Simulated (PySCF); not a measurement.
# InH under other conditions

One physical setting of the base script is moved in each run, with the edits that it forces.

The runs use PySCF 2.14.0; each script names its method and basis.

4 further runs of the same task are left out: 1 for a known fault of the program, 3 that didn't finish.

**1. Starting geometry**

InH: 2 atoms, charge 0, spin multiplicity 1.

Bond lengths: In1–H2 1.710 Å.

**2. Base script**

Contents of input.py:

```python
from pyscf import gto, scf, mp

mol = gto.M(
    atom='In 0 0 0; H 0 0 1.71',
    basis='ano-rcc-vdzp',
    charge=0,
    spin=0,
    verbose=4,
)
mf = scf.RHF(mol)
mf = mf.sfx2c1e()
mf.kernel()
mp.MP2(mf, frozen=18).kernel()
mf.dip_moment()
print('orbital energies (hartree):', mf.mo_energy[..., max(0, mol.nelec[1]-3):mol.nelec[0]+3].round(4))
```

On the command line:

```bash
$ OMP_NUM_THREADS=1 python input.py
```

The log of this run is left out.

It gives: E(SCF) = -5878.758806 Eh, 8 cycles, E(MP2) − E(SCF) = -0.39430 Eh, μ = 0.25 D (of the SCF density).

The bond length is a typed value, not an optimised one.

**3. Bond 1.915 Å**

Variant 1 changes bond length: 1.71 Å → 1.915 Å.

Edit input.py of step 2 so:

```diff
@@ -3,3 +3,3 @@
 mol = gto.M(
-    atom='In 0 0 0; H 0 0 1.71',
+    atom='In 0 0 0; H 0 0 1.915',
     basis='ano-rcc-vdzp',
```

On the command line:

```bash
$ OMP_NUM_THREADS=1 python input.py
```

Log, shortened:

```text
[lines on the frontier levels of each cycle are left out]
PySCF version 2.14.0

[INPUT] verbose = 4
[INPUT] num. atoms = 2
[INPUT] num. electrons = 50
[INPUT] charge = 0
[INPUT] spin (= nelec alpha-beta = 2S) = 0
[INPUT] symmetry False subgroup None
[INPUT] Mole.unit = angstrom
[INPUT] Symbol           X                Y                Z      unit          X                Y                Z       unit  Magmom
[INPUT]  1 In     0.000000000000   0.000000000000   0.000000000000 AA    0.000000000000   0.000000000000   0.000000000000 Bohr   0.0
[INPUT]  2 H      0.000000000000   0.000000000000   1.915000000000 AA    0.000000000000   0.000000000000   3.618825528542 Bohr   0.0

nuclear repulsion = 13.5403046136188
number of shells = 6
number of NR pGTOs = 199
number of NR cGTOs = 48
basis = ano-rcc-vdzp
ecp = {}

******** <class 'pyscf.x2c.sfx2c1e.sfX2C1eRHF'> ********
method = sfX2C1eRHF
initial guess = minao
damping factor = 0
level_shift factor = 0
DIIS = <class 'pyscf.scf.diis.CDIIS'>
diis_start_cycle = 1
diis_space = 8
diis_damp = 0
SCF conv_tol = 1e-09
SCF conv_tol_grad = None
SCF max_cycles = 50
direct_scf = True
direct_scf_tol = 1e-13

******** <class 'pyscf.x2c.sfx2c1e.SpinFreeX2CHelper'> ********
approx = 1e
xuncontract = 1
Set gradient conv threshold to 3.16228e-05
Initial guess from minao.
init E= -5878.54518835367
cycle= 1 E= -5878.75116381444  delta_E= -0.206  |g|= 0.137  |ddm|= 1.39
cycle= 2 E= -5878.7607969123  delta_E= -0.00963  |g|= 0.0617  |ddm|= 0.419
cycle= 3 E= -5878.76153670599  delta_E= -0.00074  |g|= 0.0189  |ddm|= 0.0667
cycle= 4 E= -5878.7616875971  delta_E= -0.000151  |g|= 0.00383  |ddm|= 0.0562
cycle= 5 E= -5878.76170149399  delta_E= -1.39e-05  |g|= 0.00092  |ddm|= 0.0228
cycle= 6 E= -5878.76170185922  delta_E= -3.65e-07  |g|= 0.000306  |ddm|= 0.00319
cycle= 7 E= -5878.76170188209  delta_E= -2.29e-08  |g|= 3.2e-05  |ddm|= 0.000639
cycle= 8 E= -5878.76170188275  delta_E= -6.6e-10  |g|= 5.22e-06  |ddm|= 9.64e-05
Extra cycle  E= -5878.76170188276  delta_E= -9.09e-12  |g|= 1.57e-06  |ddm|= 7.45e-06
converged SCF energy = -5878.76170188276

******** <class 'pyscf.mp.mp2.RMP2'> ********
nocc = 7, nmo = 30
frozen orbitals 18
E(RMP2) = -5879.1555453595  E_corr = -0.39384347673871
E(SCS-RMP2) = -5879.11098020309  E_corr = -0.349278320335354
E_corr(same-spin) = -0.142308290482036
E_corr(oppo-spin) = -0.251535186256674
Dipole moment(X, Y, Z, Debye): -0.00000,  0.00000, -0.89229
orbital energies (hartree): [-1.0079 -0.467  -0.2806  0.0282  0.0282  0.1467]
```

Run time: 4.3 s. Hardware: 1 thread of Intel Xeon Platinum 8488C, shared host; peak memory 0.14 GiB.

Result: E(SCF) = -5878.761702 Eh (-0.0788 eV from the base), 8 cycles, E(MP2) − E(SCF) = -0.39384 Eh, μ = 0.89 D (reversed against the base) (of the SCF density).

**4. Triplet (UHF)**

Variant 2 changes spin (2S): 0 → 2; SCF type: RHF → UHF.

Contents of input.py:

```python
from pyscf import gto, scf, mp

mol = gto.M(
    atom='In 0 0 0; H 0 0 1.71',
    basis='ano-rcc-vdzp',
    charge=0,
    spin=2,
    verbose=4,
)
mf = scf.UHF(mol)
mf = mf.sfx2c1e()
mf.kernel()
mp.MP2(mf, frozen=18).kernel()
mf.dip_moment()
print('orbital energies (hartree):', [e[max(0, n-3):n+3].round(4) for e, n in zip(mf.mo_energy, mol.nelec)])
```

On the command line:

```bash
$ OMP_NUM_THREADS=1 python input.py
```

Log:

```text
[... 6 set-up lines left out, the same as in an earlier log ...]
[INPUT] spin (= nelec alpha-beta = 2S) = 2
[... 4 set-up lines left out, the same as in an earlier log ...]
[INPUT]  2 H      0.000000000000   0.000000000000   1.710000000000 AA    0.000000000000   0.000000000000   3.231431673006 Bohr   0.0
[... 1 set-up line left out, the same as in an earlier log ...]
nuclear repulsion = 15.1635575058947
[... 6 set-up lines left out, the same as in an earlier log ...]
******** <class 'pyscf.x2c.sfx2c1e.sfX2C1eUHF'> ********
method = sfX2C1eUHF
[... 12 set-up lines left out, the same as in an earlier log ...]
number electrons alpha = 26  beta = 24
[... 5 set-up lines left out, the same as in an earlier log ...]
init E= -5878.61451710663

[... the frontier-level lines of each cycle are left out ...]

cycle= 1 E= -5878.69097390979  delta_E= -0.0765  |g|= 0.122  |ddm|= 1.35
cycle= 2 E= -5878.70758371364  delta_E= -0.0166  |g|= 0.0629  |ddm|= 0.199
cycle= 3 E= -5878.71047736045  delta_E= -0.00289  |g|= 0.0262  |ddm|= 0.0782
cycle= 4 E= -5878.71179026498  delta_E= -0.00131  |g|= 0.00809  |ddm|= 0.0863
cycle= 5 E= -5878.71203076366  delta_E= -0.00024  |g|= 0.00535  |ddm|= 0.038
cycle= 6 E= -5878.71214779163  delta_E= -0.000117  |g|= 0.00341  |ddm|= 0.0293
cycle= 7 E= -5878.71220483864  delta_E= -5.7e-05  |g|= 0.00166  |ddm|= 0.0253
cycle= 8 E= -5878.71221815026  delta_E= -1.33e-05  |g|= 0.000267  |ddm|= 0.0173
cycle= 9 E= -5878.7122183248  delta_E= -1.75e-07  |g|= 4.49e-05  |ddm|= 0.00178
cycle= 10 E= -5878.71221832792  delta_E= -3.12e-09  |g|= 8.77e-06  |ddm|= 0.000125
cycle= 11 E= -5878.71221832807  delta_E= -1.47e-10  |g|= 2.74e-06  |ddm|= 2.63e-05
Extra cycle  E= -5878.71221832807  delta_E= -9.09e-12  |g|= 1.34e-06  |ddm|= 4.29e-06
converged SCF energy = -5878.71221832807  <S^2> = 2.0117695  2S+1 = 3.0078361

******** <class 'pyscf.mp.ump2.UMP2'> ********
nocc = (np.int64(8), np.int64(6)), nmo = (30, 30)
frozen orbitals 18
E(UMP2) = -5879.08303211027  E_corr = -0.370813782196604
E(SCS-UMP2) = -5879.03602363767  E_corr = -0.323805309596354
E_corr(same-spin) = -0.13981295658412
E_corr(oppo-spin) = -0.231000825612484
Dipole moment(X, Y, Z, Debye): -0.00000,  0.00000, -0.78447
orbital energies (hartree): [array([-0.5564, -0.3661, -0.2175,  0.0065,  0.135 ,  0.2946]), array([-1.0226, -1.0197, -0.4516, -0.002 ,  0.0476,  0.0788])]
```

Run time: 4.5 s. Hardware: 1 thread of Intel Xeon Platinum 8488C, shared host.

This run: E(SCF) = -5878.712218 Eh (+1.2677 eV from the base), 11 cycles, E(MP2) − E(SCF) = -0.37081 Eh, ⟨S²⟩ = 2.012, μ = 0.78 D (reversed against the base) (of the SCF density).

This is not the lowest spin state: the same input with spin=0 ends 1.27 eV lower.

**5. Electric field 0.05 a.u.**

Variant 3 changes electric field: none → 0.05 a.u.

Edit input.py of step 2 so:

```diff
@@ -11,2 +11,7 @@
 mf = mf.sfx2c1e()
+field = 0.05  # electric field along z, atomic units
+h = mf.get_hcore() + field*mol.intor('int1e_r')[2]
+mf.get_hcore = lambda *args: h
+e_nuc = mol.energy_nuc() - field*mol.atom_charges() @ mol.atom_coords()[:, 2]
+mf.energy_nuc = lambda *args: e_nuc
 mf.kernel()
```

On the command line:

```bash
$ OMP_NUM_THREADS=1 python input.py
```

Log, shortened:

```text
[lines on the frontier levels of each cycle are left out]
[... 40 set-up lines left out, the same as in an earlier log ...]
init E= -5878.61451710663
cycle= 1 E= -5878.81526941302  delta_E= -0.201  |g|= 0.219  |ddm|= 1.97
cycle= 2 E= -5878.82613998673  delta_E= -0.0109  |g|= 0.114  |ddm|= 0.29
cycle= 3 E= -5878.82789871631  delta_E= -0.00176  |g|= 0.0176  |ddm|= 0.0764
cycle= 4 E= -5878.82809400483  delta_E= -0.000195  |g|= 0.00386  |ddm|= 0.0575
cycle= 5 E= -5878.82809893146  delta_E= -4.93e-06  |g|= 0.00142  |ddm|= 0.00915
cycle= 6 E= -5878.82809937972  delta_E= -4.48e-07  |g|= 0.000168  |ddm|= 0.00274
cycle= 7 E= -5878.82809940204  delta_E= -2.23e-08  |g|= 2.27e-05  |ddm|= 0.00086
cycle= 8 E= -5878.82809940245  delta_E= -4.09e-10  |g|= 2.47e-06  |ddm|= 9.74e-05
Extra cycle  E= -5878.82809940245  delta_E= -1.82e-12  |g|= 7.36e-07  |ddm|= 5.11e-06
converged SCF energy = -5878.82809940245

******** <class 'pyscf.mp.mp2.RMP2'> ********
nocc = 7, nmo = 30
frozen orbitals 18
E(RMP2) = -5879.21083015477  E_corr = -0.38273075231132
E(SCS-RMP2) = -5879.16568125214  E_corr = -0.337581849685307
E_corr(same-spin) = -0.140417368948011
E_corr(oppo-spin) = -0.242313383363309
Dipole moment(X, Y, Z, Debye): -0.00000,  0.00000,  6.53019
orbital energies (hartree): [-1.0175 -0.4668 -0.299   0.0277  0.0277  0.1742]
```

Run time: 4.3 s. Hardware: 1 thread of Intel Xeon Platinum 8488C, shared host.

Result: E(SCF) = -5878.828099 Eh (-1.8856 eV from the base), 8 cycles, E(MP2) − E(SCF) = -0.38273 Eh, μ = 6.53 D (of the SCF density).

**6. Bond 1.659 Å**

Variant 4 changes bond length: 1.71 Å → 1.659 Å.

Edit input.py of step 2 so:

```diff
@@ -3,3 +3,3 @@
 mol = gto.M(
-    atom='In 0 0 0; H 0 0 1.71',
+    atom='In 0 0 0; H 0 0 1.659',
     basis='ano-rcc-vdzp',
```

On the command line:

```bash
$ OMP_NUM_THREADS=1 python input.py
```

Log, shortened:

```text
[lines on the frontier levels of each cycle are left out]
[... 11 set-up lines left out, the same as in an earlier log ...]
[INPUT]  2 H      0.000000000000   0.000000000000   1.659000000000 AA    0.000000000000   0.000000000000   3.135055640653 Bohr   0.0
[... 1 set-up line left out, the same as in an earlier log ...]
nuclear repulsion = 15.6297066516456
[... 26 set-up lines left out, the same as in an earlier log ...]
init E= -5878.63705417651
cycle= 1 E= -5878.74847305556  delta_E= -0.111  |g|= 0.126  |ddm|= 1.45
cycle= 2 E= -5878.75461978623  delta_E= -0.00615  |g|= 0.0509  |ddm|= 0.306
cycle= 3 E= -5878.75517981413  delta_E= -0.00056  |g|= 0.0191  |ddm|= 0.0769
cycle= 4 E= -5878.7552951411  delta_E= -0.000115  |g|= 0.00277  |ddm|= 0.0532
cycle= 5 E= -5878.75530212301  delta_E= -6.98e-06  |g|= 0.000463  |ddm|= 0.0193
cycle= 6 E= -5878.75530233241  delta_E= -2.09e-07  |g|= 8.13e-05  |ddm|= 0.00362
cycle= 7 E= -5878.75530233536  delta_E= -2.95e-09  |g|= 2.89e-05  |ddm|= 0.000278
cycle= 8 E= -5878.75530233563  delta_E= -2.64e-10  |g|= 5.24e-06  |ddm|= 7.2e-05
Extra cycle  E= -5878.75530233563  delta_E= -6.37e-12  |g|= 1.69e-06  |ddm|= 6.28e-06
converged SCF energy = -5878.75530233563

******** <class 'pyscf.mp.mp2.RMP2'> ********
nocc = 7, nmo = 30
frozen orbitals 18
E(RMP2) = -5879.14982354787  E_corr = -0.394521212236229
E(SCS-RMP2) = -5879.10443965491  E_corr = -0.349137319279504
E_corr(same-spin) = -0.143409387004581
E_corr(oppo-spin) = -0.251111825231648
Dipole moment(X, Y, Z, Debye): -0.00000, -0.00000,  0.52418
orbital energies (hartree): [-0.9974 -0.4985 -0.2712  0.0332  0.0332  0.1666]
```

Run time: 4.4 s. Hardware: 1 thread of Intel Xeon Platinum 8488C, shared host.

This run: E(SCF) = -5878.755302 Eh (+0.0953 eV from the base), 8 cycles, E(MP2) − E(SCF) = -0.39452 Eh, μ = 0.52 D (of the SCF density).

**7. All runs together**

```tsv
run	E(SCF) (hartree)	from base (eV)	cycles	gap, α spin (eV)	SCF dipole (D)	after the SCF
base	-5878.758806	0	8	8.32	0.25	MP2 correlation -10.729 eV, core frozen
bond 1.915 Å	-5878.761702	-0.0788	8	8.40	0.89	MP2 correlation -10.717 eV, core frozen
triplet (UHF)	-5878.712218	+1.2677	11	6.10	0.78	MP2 correlation -10.090 eV, core frozen
electric field 0.05 a.u.	-5878.828099	-1.8856	8	8.89	6.53	MP2 correlation -10.415 eV, core frozen
bond 1.659 Å	-5878.755302	+0.0953	8	8.28	0.52	MP2 correlation -10.735 eV, core frozen
```

In words: Of the runs whose energies can be compared, “electric field 0.05 a.u.” moves the SCF energy most (-1.886 eV). The triplet solution found lies 1.27 eV above the base singlet at this geometry and level.
